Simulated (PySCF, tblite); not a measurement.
**C₄H₁₂ClGeN: geometry, infrared bands and NMR shifts**

Aim: predict the infrared bands and NMR shifts of C₄H₁₂ClGeN (`CCC[CH2][Ge@@H]([NH2])[Cl]`).

The runs use tblite 0.8.0 and PySCF 2.14.0, with density-fitted response routines of our own; the level of theory stands in each step. All values are computed, except where a source is named. Atoms are numbered from 0 throughout.

### Step 1. The starting structure

19 atoms, charge 0, multiplicity 1; geometry from: force field or distance geometry start.

Bonds of the start (Å): C0–C1 1.50, C1–C2 1.54, C2–C3 1.50, C3–Ge4 1.92, Ge4–N5 1.84, Ge4–Cl6 2.16, C0–H7 1.12, C0–H8 1.10, C0–H9 1.13, C1–H10 1.11, C1–H11 1.11, C2–H12 1.09, C2–H13 1.11, C3–H14 1.10, C3–H15 1.13, Ge4–H16 1.54, N5–H17 1.05, N5–H18 1.06.

### Step 2. Optimising the geometry with GFN2-xTB

Job settings and geometry (Å):

```
{"job": {"kind": "relax", "xc": "GFN2-xTB", "basis": "xTB"}, "charge": 0, "multiplicity": 1}
C     -2.973300     0.338400    -0.050600
C     -1.775900    -0.448600    -0.490300
C     -0.458100     0.315900    -0.267900
C      0.632400    -0.586000    -0.750200
Ge     2.372000     0.204200    -0.551000
N      2.794300     0.604100     1.194100
Cl     3.814400    -1.215800    -1.319300
H     -3.765700    -0.339300     0.367900
H     -2.650700     1.057600     0.711500
H     -3.349000     0.847600    -0.982000
H     -1.667800    -1.390000     0.093000
H     -1.794700    -0.707200    -1.567000
H     -0.308400     0.567000     0.783000
H     -0.481200     1.220900    -0.908800
H      0.420000    -0.846800    -1.796100
H      0.601200    -1.561200    -0.175400
H      2.478200     1.483400    -1.398900
H      2.257800    -0.009100     1.851900
H      3.844700     0.474200     1.294100
```

Launch:

```sh
$ OMP_NUM_THREADS=1 python probes_run.py task.json out
```

One launch serves the whole session: the jobs run in the order shown.

Log:

```text
step      E/eV     max force
  0    -656.20640    1.815
  1    -656.39887    0.739
  2    -656.45973    0.699
  3    -656.50274    0.465
  4    -656.53115    0.327
  5    -656.54737    0.326
  6    -656.56643    0.357
  7    -656.58182    0.347
  8    -656.59848    0.384
  9    -656.61337    0.268
 10    -656.62575    0.211
 11    -656.63336    0.152
 12    -656.63843    0.159
 13    -656.64304    0.140
 14    -656.64667    0.119
 15    -656.64904    0.104
 16    -656.65094    0.098
 17    -656.65308    0.118
 18    -656.65570    0.148
 19    -656.65876    0.144
 20    -656.66194    0.109
 21    -656.66492    0.120
 22    -656.66761    0.109
 23    -656.67023    0.125
 24    -656.67311    0.131
 25    -656.67653    0.126
 26    -656.68068    0.149
 27    -656.68573    0.160
 28    -656.69197    0.265
 29    -656.69911    0.287
 30    -656.70518    0.178
 31    -656.70841    0.114
 32    -656.70972    0.089
 33    -656.70983    0.174
 34    -656.71152    0.115
 35    -656.71264    0.070
 36    -656.71472    0.079
 37    -656.71610    0.102
 38    -656.71756    0.108
 39    -656.71876    0.083
 40    -656.72014    0.080
 41    -656.72079    0.076
 42    -656.72148    0.068
 43    -656.72219    0.059
 44    -656.72280    0.072
 45    -656.72322    0.073
 46    -656.72357    0.052
 47    -656.72395    0.059
 48    -656.72434    0.066
 49    -656.72476    0.066
 50    -656.72518    0.045
 51    -656.72554    0.046
 52    -656.72582    0.044
 53    -656.72606    0.050
 54    -656.72630    0.046
 55    -656.72648    0.029
 56    -656.72659    0.023
 57    -656.72667    0.035
 58    -656.72677    0.046
 59    -656.72693    0.046
 60    -656.72710    0.031
 61    -656.72721    0.027
 62    -656.72731    0.026
 63    -656.72744    0.028
 64    -656.72763    0.035
 65    -656.72783    0.031
 66    -656.72798    0.028
 67    -656.72809    0.027
 68    -656.72823    0.034
 69    -656.72839    0.040
 70    -656.72853    0.033
 71    -656.72861    0.018
 72    -656.72867    0.018
 73    -656.72872    0.027
 74    -656.72880    0.027
 75    -656.72888    0.020
 76    -656.72892    0.021
 77    -656.72898    0.021
 78    -656.72907    0.026
 79    -656.72919    0.029
 80    -656.72930    0.029
 81    -656.72937    0.021
 82    -656.72944    0.022
 83    -656.72952    0.035
 84    -656.72964    0.039
 85    -656.72975    0.030
 86    -656.72982    0.014
 87    -656.72985    0.012
 88    -656.72988    0.014
 89    -656.72990    0.014
 90    -656.72992    0.009
```

The steps of the relaxation: (not every step is listed)

```csv
step,energy from step 0 (eV),largest force (eV/Å)
0,0.0000,1.8146
1,-0.1925,0.7389
2,-0.2533,0.6993
3,-0.2963,0.4654
4,-0.3247,0.3269
5,-0.3410,0.3262
6,-0.3600,0.3571
7,-0.3754,0.3473
8,-0.3921,0.3842
15,-0.4426,0.1040
22,-0.4612,0.1093
29,-0.4927,0.2868
36,-0.5083,0.0794
43,-0.5158,0.0586
50,-0.5188,0.0449
57,-0.5203,0.0348
64,-0.5212,0.0352
71,-0.5222,0.0180
78,-0.5227,0.0259
85,-0.5233,0.0303
86,-0.5234,0.0141
87,-0.5235,0.0122
88,-0.5235,0.0142
89,-0.5235,0.0140
90,-0.5235,0.0092
```

Distances of close pairs at the start and the end, largest changes first:

```csv
bond,before (Å),after (Å),change (Å)
C3–Ge4,1.921,1.987,+0.066
N5–H18,1.063,1.010,-0.053
C3–H15,1.132,1.093,-0.040
C0–H9,1.126,1.088,-0.038
N5–H17,1.047,1.011,-0.036
C0–H7,1.124,1.087,-0.036
C2–C3,1.495,1.524,+0.029
C0–C1,1.499,1.524,+0.025
```

The next job starts from the end point, and lists it.

### Step 3. Vibrational analysis with GFN2-xTB

Job settings and geometry (Å):

```
{"job": {"kind": "ir", "xc": "GFN2-xTB", "basis": "xTB"}, "charge": 0, "multiplicity": 1}
C     -2.973721     0.415902    -0.019000
C     -1.833274    -0.503620    -0.437996
C     -0.483023     0.206195    -0.365976
C      0.657804    -0.701622    -0.808989
Ge     2.436576     0.161796    -0.609621
N      2.706980     0.549429     1.145252
Cl     3.965086    -1.146191    -1.344512
H     -3.925010    -0.109364    -0.057055
H     -2.819956     0.774948     0.996195
H     -3.031123     1.277188    -0.680744
H     -1.814524    -1.380022     0.214262
H     -2.004824    -0.855637    -1.458240
H     -0.304623     0.541110     0.658169
H     -0.507401     1.094881    -1.001056
H      0.514837    -1.003197    -1.847945
H      0.659216    -1.616753    -0.211815
H      2.614822     1.487457    -1.322700
H      2.566250    -0.205429     1.802636
H      3.566104     1.022180     1.387167
```

Log:

```text
mode    cm-1     km/mol
  1      28.1      0.39
  2      60.6      0.76
  3      68.3      0.38
  4     108.2      0.17
  5     145.1     10.62
  6     174.7     15.16
  7     179.5      5.26
  8     189.7     14.82
  9     232.3      0.14
 10     253.3      2.96
 11     346.4     52.98
 12     391.4      1.82
 13     513.2    300.58
 14     585.9     76.51
 15     621.9     46.21
 16     644.5    112.54
 17     662.1    129.11
 18     727.2     49.20
 19     789.0     20.29
 20     793.9     93.56
 21     898.4     14.22
 22     935.8      4.31
 23    1016.1      5.72
 24    1066.3      3.49
 25    1098.7      7.74
 26    1110.8     13.90
 27    1204.2      7.24
 28    1209.0      1.79
 29    1263.6      0.09
 30    1283.0      0.20
 31    1307.4      1.29
 32    1365.0      0.53
 33    1416.4      1.17
 34    1458.9      0.86
 35    1490.0      3.93
 36    1493.4     28.98
 37    1498.2      0.83
 38    1503.6      3.15
 39    1506.4      1.85
 40    1872.9    346.36
 41    2941.7     21.00
 42    2956.4      3.79
 43    2965.3     20.24
 44    2970.3     80.66
 45    2975.1     13.51
 46    2981.1     74.09
 47    3033.3     53.27
 48    3035.4     51.88
 49    3040.8     32.48
 50    3421.7      2.90
 51    3448.8      0.25
```

Which atoms move in the most intense modes:

```csv
cm⁻¹,km/mol,atoms
513,300.6,"N5 46 %, H17 24 %, H18 21 %"
586,76.5,"H16 60 %, H17 11 %"
644,112.5,"H16 44 %, C3 32 %"
662,129.1,"N5 34 %, H18 29 %, H16 17 %"
794,93.6,"H17 31 %, H18 25 %, H16 15 %, N5 11 %"
1873,346.4,H16 98 %
2970,80.7,"H13 37 %, H14 25 %, H11 17 %, H10 11 %"
2981,74.1,"H11 30 %, H12 26 %, H10 25 %, H13 10 %"
```

### Step 4. Shielding tensors: PBE0/pcSseg-1

Settings changed since step 3:

```diff
@@ -1,2 +1,2 @@
-{"job": {"kind": "ir", "xc": "GFN2-xTB", "basis": "xTB"}, "charge": 0, "multiplicity": 1}
+{"job": {"kind": "nmr", "xc": "PBE0", "basis": "pcSseg-1"}, "charge": 0, "multiplicity": 1}
 C     -2.973721     0.415902    -0.019000
```

Method: GIAO PBE0/pcSseg-1 NMR shielding, non-relativistic, gas phase.

Log:

```text
coarse grid: 69240 points
cycle   1  E = -2750.6134682519  dE = -2.034e-01  |g| = 1.029e+00  |ddm| = 3.832e+00
cycle   2  E = -2750.5359707074  dE =  7.750e-02  |g| = 1.188e+00  |ddm| = 1.370e+00
cycle   3  E = -2750.7334439362  dE = -1.975e-01  |g| = 1.207e-01  |ddm| = 8.805e-01
cycle   4  E = -2750.7359574406  dE = -2.514e-03  |g| = 5.815e-02  |ddm| = 1.403e-01
cycle   5  E = -2750.7366384113  dE = -6.810e-04  |g| = 8.533e-03  |ddm| = 4.957e-02
cycle   6  E = -2750.7366550644  dE = -1.665e-05  |g| = 2.355e-03  |ddm| = 1.127e-02
cycle   7  E = -2750.7366562036  dE = -1.139e-06  |g| = 5.863e-04  |ddm| = 2.283e-03
final grid: 145072 points
cycle   8  E = -2750.7365600484  dE = -4.459e-08  |g| = 6.832e-04  |ddm| = 1.946e-03
cycle   9  E = -2750.7365599841  dE =  6.435e-08  |g| = 8.586e-04  |ddm| = 1.286e-03
cycle  10  E = -2750.7365601650  dE = -1.810e-07  |g| = 6.885e-05  |ddm| = 7.265e-04
cycle  11  E = -2750.7365601660  dE = -9.741e-10  |g| = 1.265e-05  |ddm| = 6.043e-05
converged SCF energy = -2750.7365601660

GIAO shielding tensors (ppm)
atom      isotropic    diamagn.    paramagn.     s11        s22        s33       span
  0 C      169.928     245.293     -75.365    158.238    163.542    188.004     29.766
  1 C      155.139     247.581     -92.442    140.445    151.687    173.284     32.839
  2 C      156.228     251.254     -95.026    140.387    152.205    176.093     35.706
  3 C      159.560     251.859     -92.299    135.213    157.156    186.309     51.096
  4 Ge    1281.304    2755.518   -1474.214   1175.570   1313.512   1354.831    179.261
  5 N      236.119     316.631     -80.512    224.243    230.837    253.276     29.032
  6 Cl     916.475    1147.224    -230.749    806.033    931.267   1012.124    206.091
  7 H       30.444      26.981       3.463     25.649     27.497     38.186     12.537
  8 H       30.737      29.708       1.029     26.339     29.402     36.470     10.131
  9 H       30.745      29.080       1.665     26.452     29.095     36.688     10.236
 10 H       30.394      32.105      -1.711     25.482     30.877     34.823      9.340
 11 H       30.358      31.389      -1.031     25.359     30.804     34.911      9.553
 12 H       30.185      35.036      -4.851     23.598     33.323     33.634     10.036
 13 H       30.440      34.271      -3.831     24.769     32.017     34.534      9.764
 14 H       30.380      31.591      -1.211     24.731     31.216     35.192     10.461
 15 H       30.457      32.752      -2.296     25.360     31.611     34.399      9.039
 16 H       26.138      28.148      -2.010     19.272     21.520     37.623     18.351
 17 H       31.104      32.140      -1.035     24.040     27.421     41.852     17.812
 18 H       30.808      28.214       2.595     23.229     26.180     43.015     19.787
```

Wall time 42 s (1 thread of Arm Neoverse V2, shared host); peak memory 0.95 GiB.

Shifts follow as δ = σ(reference) − σ, with reference shieldings (ppm) from runs at the same level and on the same kind of geometry: 1H TMS 31.72, 13C TMS 186.9, 15N NH3 267.7, 73Ge GeMe4 1331, 35Cl HCl 950. The references are single molecules in the gas phase, so shifts against H2O, NH3, PH3, H3PO4 or CFCl3 are not on the usual liquid scales and can be off by tens of ppm. Atoms listed in one row are averaged.

```csv
atoms,environment,σ (ppm),δ (ppm)
C1,sp3 CH2,155.1,31.8
C2,sp3 CH2,156.2,30.7
C3,sp3 CH2 bonded to Ge,159.6,27.4
C0,methyl carbon,169.9,17.0
H16,"hydrogen on a germanium bonded to C, Cl, N",26.14,5.58
H12,hydrogen on an sp3 CH2,30.18,1.53
H11,hydrogen on an sp3 CH2,30.36,1.36
H14,hydrogen on an sp3 CH2 bonded to Ge,30.38,1.34
H10,hydrogen on an sp3 CH2,30.39,1.32
H13,hydrogen on an sp3 CH2,30.44,1.28
H15,hydrogen on an sp3 CH2 bonded to Ge,30.46,1.26
"H7, H8, H9",hydrogen on a methyl carbon,30.64,1.08
"H17, H18",hydrogen on a nitrogen bonded to Ge,30.96,0.76
Ge4,"germanium bonded to C, Cl, N, H",1281,50
N5,"nitrogen bonded to Ge, 2 H",236.1,31.6
Cl6,chlorine bonded to Ge,916,33
```

Charges from the same density, by scheme (e):

```csv
atoms,Mulliken,IAO,Hirshfeld,ESP fit
C0,-0.26,-0.42,-0.12,-0.32
C1,-0.26,-0.24,-0.06,0.09
C2,-0.26,-0.25,-0.07,0.31
C3,-0.49,-0.50,-0.14,-0.36
Ge4,0.83,0.91,0.42,0.56
N5,-0.66,-0.80,-0.32,-1.01
Cl6,-0.37,-0.36,-0.21,-0.29
```

Mayer bond orders: C0–C1 1.07, C1–C2 1.03, C2–C3 1.01, C3–Ge4 0.96, Ge4–N5 0.99, Ge4–Cl6 0.89.

### Step 5. Summary of results

| quantity | value |
| --- | --- |
| strongest single infrared mode (GFN2-xTB) | 1873 cm⁻¹, 346 km/mol |
| zero-point energy (GFN2-xTB) | 96.2 kcal/mol |
| 13C shifts against TMS (PBE0/pcSseg-1) | 31.8, 30.7, 27.4, 17.0 ppm |
| 1H shifts against TMS (PBE0/pcSseg-1, means over atoms taken as alike) | 5.58, 1.53, 1.36, 1.34, 1.32, 1.28, 1.26, 1.08, 0.76 ppm |
| 73Ge shifts against GeMe4 (PBE0/pcSseg-1) | 50 ppm |
| 15N shifts against NH3 (PBE0/pcSseg-1) | 31.6 ppm |
| 35Cl shifts against HCl (PBE0/pcSseg-1) | 33 ppm |

The optimisation took 90 steps and gained 0.524 eV; among the close pairs (by a distance rule), C3–Ge4 changed most, from 1.921 to 1.987 Å. No mode is imaginary among the 51: a minimum at this level. The strongest single mode, at 1873 cm⁻¹, moves mainly H16. Unscaled tight-binding wavenumbers are off by several per cent, some by more. Its intensities can rank the bands wrongly. At PBE0/pcSseg-1: The largest span, 206 ppm, is at Cl6, where the paramagnetic term is -231 ppm. Spin-orbit coupling is left out, which matters for shieldings and couplings at and beside the heavy atoms.
